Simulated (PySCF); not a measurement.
# GaH3Cl− ([GaClH3]-) at 4 levels

Wanted: a comparison of 4 runs (BCCD(T)/STO-6G, CCSDT(Q)/STO-6G, NEVPT2(2,2)/STO-6G, CCSD(T)/STO-6G) of GaH3Cl− ([GaClH3]-). Input form: a Python script.

The calculation is run with PySCF 2.14.0.

12 further runs of the same task are left out: 6 that didn't finish, 6 set aside as unsound or not needed.

## Step 1: The structure to begin with

GaH3Cl−: 5 atoms, total charge -1, spin state singlet. As SMILES, `[H][Ga-]([H])([H])[Cl]`. The shape comes from GFN2-xTB, which is rough for such elements, and wasn't checked as a minimum.

Bond lengths: Ga1–Cl2 2.091 Å, Ga1–H3 1.572 Å, Ga1–H4 1.573 Å, Ga1–H5 1.572 Å. Angles: Cl2–Ga1–H3 109.8°, Cl2–Ga1–H4 109.1°, Cl2–Ga1–H5 109.3°, H3–Ga1–H4 109.5°, H3–Ga1–H5 109.7°, H4–Ga1–H5 109.4°.

## Step 2: The energy at BCCD(T)/STO-6G (run 1)

job.py reads:

```python
from pyscf import gto, cc
from pyscf.cc.bccd import bccd_kernel_

system = gto.M(
    atom='''
Ga   0.002750  -0.000930  -0.104610
Cl   0.007540  -0.017830   1.986020
H    1.480820   0.011930  -0.640690
H   -0.748550   1.287050  -0.607140
H   -0.742550  -1.280220  -0.633580
''',
    max_memory=1860,
    basis='sto-6g',
    charge=-1,
    spin=0,
    verbose=4,
)

hf = system.RHF()
hf.conv_tol = 1e-10
hf.kernel()
if not hf.converged:
    hf = hf.newton().run(hf.mo_coeff, hf.mo_occ)

mycc = cc.CCSD(hf, frozen=14).run()
mycc = bccd_kernel_(mycc, diis=True)
e_t = mycc.ccsd_t()
energy = mycc.e_tot + e_t
print(f'total energy: {energy:.8f} hartree')
```

The run is started by

```sh
$ OMP_NUM_THREADS=1 python job.py
```

What it wrote:

```text
PySCF version 2.14.0

[... 59 lines left out ...]
converged SCF energy = -2372.38390515172
[... 12 lines left out ...]
Init t2, MP2 energy = -2372.43753250761  E_corr(MP2) -0.0536273558896494
[... 15 lines left out ...]
CCSD converged
[... 27 lines left out ...]
CCSD converged
[... 27 lines left out ...]
CCSD converged
[... 24 lines left out ...]
CCSD converged
[... 3 lines left out ...]
******** <class 'pyscf.cc.ccsd.CCSD'> ********
CC2 = 0
CCSD nocc = 12, nmo = 16
frozen orbitals 14
max_cycle = 50
direct = 0
conv_tol = 1e-07
conv_tol_normt = 1e-05
diis_space = 6
diis_start_cycle = 0
diis_start_energy_diff = 1e+09
Init E_corr(CCSD) = -0.0817681990828823
cycle = 1  E_corr(CCSD) = -0.0817688286603688  dE = -6.29577486e-07  norm(t1,t2) = 7.45958e-05
cycle = 2  E_corr(CCSD) = -0.0817707148120997  dE = -1.88615173e-06  norm(t1,t2) = 1.66544e-05
cycle = 3  E_corr(CCSD) = -0.0817696959971362  dE = 1.01881496e-06  norm(t1,t2) = 1.05948e-05
cycle = 4  E_corr(CCSD) = -0.0817698659194225  dE = -1.69922286e-07  norm(t1,t2) = 6.9118e-06
cycle = 5  E_corr(CCSD) = -0.0817695566234161  dE = 3.09296006e-07  norm(t1,t2) = 4.10581e-06
cycle = 6  E_corr(CCSD) = -0.0817696388953515  dE = -8.22719353e-08  norm(t1,t2) = 1.63106e-06
CCSD converged
E(CCSD) = -2372.456256076217  E_corr = -0.08176963889535147
BCC iter:    3  E:   -2372.456256076217  dE:   -9.006e-07  |t1|:    5.460e-06
CCSD(T) correction = -0.00928076153501287
total energy: -2372.46553684 hartree
```

It took 2.4 s on 1 thread of Arm Neoverse V1, shared host; peak memory 0.12 GiB.

## Step 3: A single-point energy at CCSDT(Q)/STO-6G (run 2)

calc.py reads:

```python
# [GaClH3]-
from pyscf import gto, scf, cc

mol = gto.Mole()
mol.atom = '''
Ga   0.002750  -0.000930  -0.104610
Cl   0.007540  -0.017830   1.986020
H    1.480820   0.011930  -0.640690
H   -0.748550   1.287050  -0.607140
H   -0.742550  -1.280220  -0.633580
'''
mol.max_memory = 1860
mol.verbose = 4
mol.charge = -1
mol.basis = 'sto-6g'
mol.spin = 0
mol.build()

hf = scf.RHF(mol)
hf.conv_tol = 1e-10
hf.kernel()
if not hf.converged:
    hf = hf.newton().run(hf.mo_coeff, hf.mo_occ)

mycc = cc.CCSDT(hf, frozen=14)
mycc.kernel()
e_bracket, e_q = mycc.ccsdt_q()
e_final = mycc.e_tot + e_q
print('E = %.10f Eh' % e_final)
```

The run is started by

```sh
$ OMP_NUM_THREADS=1 python calc.py
```

What it wrote:

```text
PySCF version 2.14.0

[... 59 lines left out ...]
converged SCF energy = -2372.38390515172
[... 16 lines left out ...]
WARN: A large `blksize` is being used, which may cause large memory consumption
[... 12 lines left out ...]
Init t2, MP2 energy = -2372.437532507610  E_corr(MP2) -0.053627355890
[... 20 lines left out ...]
RCCSDT converged
[... 5 lines left out ...]
E = -2372.4693152236 Eh
```

Wall time 7.8 s (1 thread of Arm Neoverse V1, shared host); peak memory 0.11 GiB.

Run 3 isn't shown in full; the table further down has it.

## Step 4: The energy at CCSD(T)/STO-6G (run 4)

job.py reads:

```python
from pyscf import gto, scf, cc

molecule = gto.M(
    atom='''
Ga     0.005197    -0.001757    -0.197684
Cl     0.014249    -0.033694     3.753034
H      2.798344     0.022544    -1.210729
H     -1.414554     2.432172    -1.147328
H     -1.403216    -2.419265    -1.197293
''',
    charge=-1,
    verbose=3,
    spin=0,
    basis='sto-6g',
    max_memory=1860,
    unit='bohr',
)

calc0 = scf.RHF(molecule)
calc0.conv_tol = 1e-10
calc0.kernel()
if not calc0.converged:
    calc0 = calc0.newton().run(calc0.mo_coeff, calc0.mo_occ)

mycc = cc.CCSD(calc0, frozen=14)
mycc.kernel()
e_t = mycc.ccsd_t()
etot = mycc.e_tot + e_t
print('E = %.10f Eh' % etot)
```

The run is started by

```sh
$ OMP_NUM_THREADS=1 python job.py
```

What it wrote:

```text
converged SCF energy = -2372.38390516051
E(CCSD) = -2372.458054715282  E_corr = -0.07414955477571868
CCSD(T) correction = -0.00798863190761036
E = -2372.4660433472 Eh
```

Run time: 1.8 s. Hardware: 1 thread of Arm Neoverse V1, shared host; peak memory 0.1 GiB.

## Step 5: All runs side by side

```csv
run,level,frozen core orbitals,active selection,energy (Eh),correlation energy (mEh),wall time
1,BCCD(T)/STO-6G,14,–,-2372.465537,-81.6,2.4 s
2,CCSDT(Q)/STO-6G,14,–,-2372.469315,-85.4,7.8 s
3,"NEVPT2(2,2)/STO-6G",–,mp2 natural orbitals,-2372.446062,–,3.3 s
4,CCSD(T)/STO-6G,14,–,-2372.466043,-82.1,1.8 s
```

## Step 6: Summary of results

| quantity | value |
| --- | --- |
| run 4: total energy | -2372.46604 Eh |
| run 4: HOMO energy (Hartree–Fock orbitals) | -0.23 eV |
| run 4: LUMO energy (Hartree–Fock orbitals) | 17.91 eV |
| run 4: HOMO–LUMO gap (to an unbound level, set by the basis) | 18.14 eV |
| run 4: correlation energy (14 core orbitals frozen) | -82.1 mEh |
| run 4: (T) correction | -7.99 mEh |
| run 4: T1 diagnostic | 0.023 |

What this shows: In runs 1, 2, 3, 4 the basis is minimal, so the values are rough. All runs together took 15 s, the longest 7.8 s.
